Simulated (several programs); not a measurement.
**SbSCl (Janus 1T monolayer) from semi-empirical methods to plane-wave DFT**

A free-standing Janus 1T monolayer of SbSCl, relaxed with r2SCAN in the unnamed code, was computed with several methods. In-plane lattice: a = 3.917 Å, b = 3.917 Å, γ = 120.0°; thickness between the outer nuclei 3.15 Å. Around Sb lie 3 S at 2.66 Å and 3 Cl at 2.86 Å; around S lie 3 Sb at 2.66 Å; around Cl lie 3 Sb at 2.86 Å. All values are calculated for a non-magnetic cell, which may be hypothetical.

```yaml
crystal:
  lattice:
    - [3.91653, 0.00000, 0.00000]
    - [-1.95826, 3.39181, 0.00000]
    - [0.00000, 0.00000, 29.60643]
  atoms:
    - { symbol: Sb, position: [0.00000, 0.00000, 0.30781] }
    - { symbol: S, position: [0.33333, 0.66667, 0.35530] }
    - { symbol: Cl, position: [0.66667, 0.33333, 0.24885] }
```
Two periodic directions, a and b.

Gaps and times are for a single point on this cell. Times are rough, from shared hosts (AMD EPYC 7R13 Processor; Arm Neoverse V2; NVIDIA H100 80GB HBM3), and each method has its own mesh and cell size. PM6 (MOPAC), PM7 (MOPAC), GFN1-xTB (tblite), GFN2-xTB (tblite) treat a cluster of cells at its zone centre, which samples few k points: where these miss a band edge, the gap comes out too large for that reason alone. Gaps from k meshes are read at a limited set of points (mesh, symmetry points, PBE's band edges), so each method's own least gap may be somewhat smaller. xTB and the PM methods were fitted mostly to molecules, and can miss a solid's gap by electronvolts. Minimal bases can be far off for gaps. Times of the plane-wave ladder aren't listed, since it ran on unlike processors and cards. GLLB-SC's gap includes the derivative discontinuity. d marks a direct gap, i an indirect one (no mark: not told apart), a dash a value that wasn't computed or didn't pass its checks.

```tsv
method	kind	gap (eV)	atoms computed	processor time
GFN1-xTB (tblite)	tight binding	2.70	cluster	–
GFN2-xTB (tblite)	tight binding	1.72	cluster	–
PM6 (MOPAC)	semi-empirical	4.02	cluster	–
PM7 (MOPAC)	semi-empirical	5.21	cluster	–
light PBE (260 eV and a coarse mesh)	light plane-wave	1.44 i	3	3.8 s
PBE/single zeta (GPAW)	small basis	1.19 i	3	–
PBE+SOC	semilocal	1.34 i	3	–
LDA	semilocal	1.28 i	3	–
PBE	semilocal	1.42 i	3	–
PBE0	hybrid	2.72 i	3	–
r2SCAN	semilocal	1.66 i	3	–
r2SCAN0	hybrid	2.88 i	3	–
HSE06	hybrid	2.06 i	3	–
r2SCANh	hybrid	2.14 i	3	–
HSE06+SOC	hybrid	1.97 i	3	–
GLLB-SC (GPAW)	model potential	2.58	3	–
```

Against HSE06 (2.06 eV) and with closed or daggered gaps left aside, the nearest gap at the points sampled is that of r2SCANh (+0.08 eV) and the farthest that of PM7 (MOPAC) (+3.15 eV). HSE06 is only a yardstick of convenience, and nearness to it can be luck.

Only the rows marked +SOC include spin-orbit coupling.
